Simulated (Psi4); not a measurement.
# wB97X-D/def2-QZVPPD (core potential, sweep point 7) run of SrO (SMILES [O][Sr])

What is the vertical electron affinity of SrO at wB97X-D/def2-QZVPPD (core potential, sweep point 7)? Input form: a Python script.

The results are computed with Psi4 1.11.

## Step 1: The molecule

SrO: 2 atoms, total charge 0, spin state singlet. SMILES: `[O][Sr]`. Geometry: a GFN2-xTB relaxation, a rough one for these elements and not checked as a minimum.

Bond lengths: O1–Sr2 2.003 Å.

## Step 2: A single-point energy at wB97X-D/def2-QZVPPD (core potential, sweep point 7)

File job.py:

```python
import psi4

psi4.set_memory('1600 MB')
psi4.set_num_threads(1)
psi4.core.set_output_file('output.dat', False)

geom = psi4.geometry("""
O      0.00000000     0.00000000     0.00000000
Sr     0.00000000     0.00000000     3.78544268
units bohr
symmetry c1
""")

psi4.set_options({
    'reference': 'rks',
    'puream': True,
    'scf_type': 'pk',
    'dft_radial_points': 99,
    'dft_spherical_points': 590,
})

e_tot = psi4.energy('wb97x-d/def2-QZVPPD')
print('E =', round(e_tot, 9))
```

Command:

```console
$ python job.py
```

output.dat:

```text
[...]
    !!!  WARNING: ECP capability is in beta. Please check occupations closely.  !!!
[...]
  Running in c1 symmetry.
[...]
  Nuclear repulsion =   21.133591699240839
[...]
  Multiplicity = 1
[...]
  Nalpha       = 9
  Nbeta        = 9
[...]
    Number of basis functions: 129
[...]
   @RKS iter   1:  -105.32843237182556    8.86019e-02   8.97535e-03 DIIS/ADIIS
[...]
   @RKS iter  12:  -105.92916814267974   -5.00649e-08   1.86530e-07 DIIS
[...]
    Orbital Energies [Eh]
    ---------------------
    Doubly Occupied:
       1A    -19.073408     2A     -1.634263     3A     -0.950851
       4A     -0.921294     5A     -0.921294     6A     -0.762039
       7A     -0.234880     8A     -0.234880     9A     -0.227084
[...]
  @RKS Final Energy:  -105.92916814267974
   => Energetics <=
    Nuclear Repulsion Energy =             21.1335916992408386
    One-Electron Energy =                -198.3486959289210176
    Two-Electron Energy =                  80.0602837915845242
    DFT Exchange-Correlation Energy =      -8.7743173478359076
    Empirical Dispersion Energy =          -0.0000303567481903
    VV10 Nonlocal Energy =                  0.0000000000000000
    Total Energy =                       -105.9291681426797425
[...]
 Multipole Moments:
 ------------------------------------------------------------------------------------
     Multipole            Electronic (a.u.)      Nuclear  (a.u.)        Total (a.u.)
 ------------------------------------------------------------------------------------
 L = 1.  Multiply by 2.5417464519 to convert [e a0] to [Debye]
 Dipole X            :          0.0000001            0.0000000            0.0000001
 Dipole Y            :         -0.0000000            0.0000000           -0.0000000
 Dipole Z            :         23.8610794          -19.7940760            4.0670034
 Magnitude           :                                                    4.0670034
[...]
```

On the terminal:

```text
E = -105.929168143
```

Run time: 24 s. Hardware: 1 thread of AMD EPYC 7R43 (Zen 3), shared host; peak memory 1.1 GiB.

## Step 3: The doublet anion

File osr.py:

```python
import psi4

psi4.set_memory('1600 MB')
psi4.set_num_threads(1)
psi4.core.set_output_file('osr.out', False)

molecule = psi4.geometry("""
-1 2
O      0.00000000     0.00000000     0.00000000
Sr     0.00000000     0.00000000     3.78544268
units au
symmetry c1
""")

psi4.set_options({
    'basis': 'def2-QZVPPD',
    'reference': 'uks',
    'puream': True,
    'scf_type': 'pk',
    'dft_radial_points': 99,
    'dft_spherical_points': 590,
    'maxiter': 100,
})

result = psi4.energy("wb97x-d")
print(f'total energy {result:.8f} hartree = {result * 27.211386:.5f} eV')
for k, v in sorted(psi4.core.scalar_variables().items()):
    print(f'{k:45s} {v:18.10f}')
```

Command:

```console
$ python osr.py
```

osr.out:

```text
[...]
    !!!  WARNING: ECP capability is in beta. Please check occupations closely.  !!!
[...]
  Running in c1 symmetry.
[...]
  Nuclear repulsion =   21.133591699240839
[...]
  Multiplicity = 2
[...]
  Nalpha       = 10
  Nbeta        = 9
[...]
    Number of basis functions: 129
[...]
   @UKS iter   1:  -105.31467250988116    1.02362e-01   9.09444e-03 DIIS/ADIIS
[...]
   @UKS iter  14:  -105.95533905754570   -6.50129e-07   7.91951e-07 DIIS
[...]
   @S^2 Observed:                7.521839605E-01
[...]
    Orbital Energies [Eh]
    ---------------------
    Alpha Occupied:
       1A    -18.927232     2A     -1.470611     3A     -0.792415
       4A     -0.757620     5A     -0.757620     6A     -0.613734
       7A     -0.092669     8A     -0.092669     9A     -0.086872
      10A     -0.030399
    Alpha Virtual:
      11A      0.121495    12A      0.121495    13A      0.135929
      14A      0.150409    15A      0.183771    16A      0.183771
      17A      0.188411    18A      0.188411    19A      0.200116
      20A      0.256379    21A      0.264101    22A      0.264101
      23A      0.288069    24A      0.291285    25A      0.291285
[...]
  @UKS Final Energy:  -105.95533905754570
   => Energetics <=
    Nuclear Repulsion Energy =             21.1335916992408386
    One-Electron Energy =                -201.1091753130291977
    Two-Electron Energy =                  82.8179850188139994
    DFT Exchange-Correlation Energy =      -8.7977101058231604
    Empirical Dispersion Energy =          -0.0000303567481903
    VV10 Nonlocal Energy =                  0.0000000000000000
    Total Energy =                       -105.9553390575457001
[...]
 Multipole Moments:
 ------------------------------------------------------------------------------------
     Multipole            Electronic (a.u.)      Nuclear  (a.u.)        Total (a.u.)
 ------------------------------------------------------------------------------------
 L = 1.  Multiply by 2.5417464519 to convert [e a0] to [Debye]
 Dipole X            :          0.0000006            0.0000000            0.0000006
 Dipole Y            :         -0.0000002            0.0000000           -0.0000002
 Dipole Z            :         20.8227325          -19.7940760            1.0286565
 Magnitude           :                                                    1.0286565
[...]
```

Standard output:

```text
total energy -105.95533906 hartree = -2883.19163 eV
CURRENT ENERGY                                   -105.9553390575
CURRENT REFERENCE ENERGY                         -105.9553390575
DD SOLVATION ENERGY                                 0.0000000000
DFT FUNCTIONAL TOTAL ENERGY                      -105.9553087008
DFT TOTAL ENERGY                                 -105.9553390575
DFT VV10 ENERGY                                     0.0000000000
DFT XC ENERGY                                      -8.7977101058
DISPERSION CORRECTION ENERGY                       -0.0000303567
GRID ELECTRONS ALPHA                               10.0000004222
GRID ELECTRONS BETA                                 9.0000004305
GRID ELECTRONS TOTAL                               19.0000008527
NUCLEAR REPULSION ENERGY                           21.1335916992
ONE-ELECTRON ENERGY                              -201.1091753130
PCM POLARIZATION ENERGY                             0.0000000000
PE ENERGY                                           0.0000000000
SCF ITERATION ENERGY                             -105.9553390575
SCF ITERATIONS                                     14.0000000000
SCF TOTAL ENERGY                                 -105.9553390575
TWO-ELECTRON ENERGY                                82.8179850188
WB97X-D DISPERSION CORRECTION ENERGY               -0.0000303567
XC GRID RADIAL POINTS                              99.0000000000
XC GRID SPHERICAL POINTS                          590.0000000000
XC GRID TOTAL POINTS                           112042.0000000000
```

It took 39 s on 1 thread of AMD EPYC 7R43 (Zen 3), shared host; peak memory 1.1 GiB.

## Step 4: Outcome

At wB97X-D/def2-QZVPPD (core potential, sweep point 7):

```
                                         quantity          value
                        singlet SrO: total energy  -105.92917 Eh
                       singlet SrO: dipole moment        10.34 D
                         singlet SrO: HOMO energy       -6.18 eV
                         singlet SrO: LUMO energy       -0.55 eV
                       singlet SrO: HOMO–LUMO gap        5.63 eV
                   singlet SrO: dispersion energy   -0.08 kJ/mol
                      doublet anion: total energy  -105.95534 Eh
doublet anion: HOMO energy (highest over α and β)       -0.83 eV
 doublet anion: LUMO energy (lowest over α and β)        3.31 eV
                 doublet anion: dispersion energy   -0.08 kJ/mol
                              doublet anion: ⟨S²⟩          0.752
vertical electron affinity (to the doublet anion)       0.712 eV
```

**Reading.** At fixed nuclei the extra electron is bound by 0.71 eV (68.7 kJ/mol).
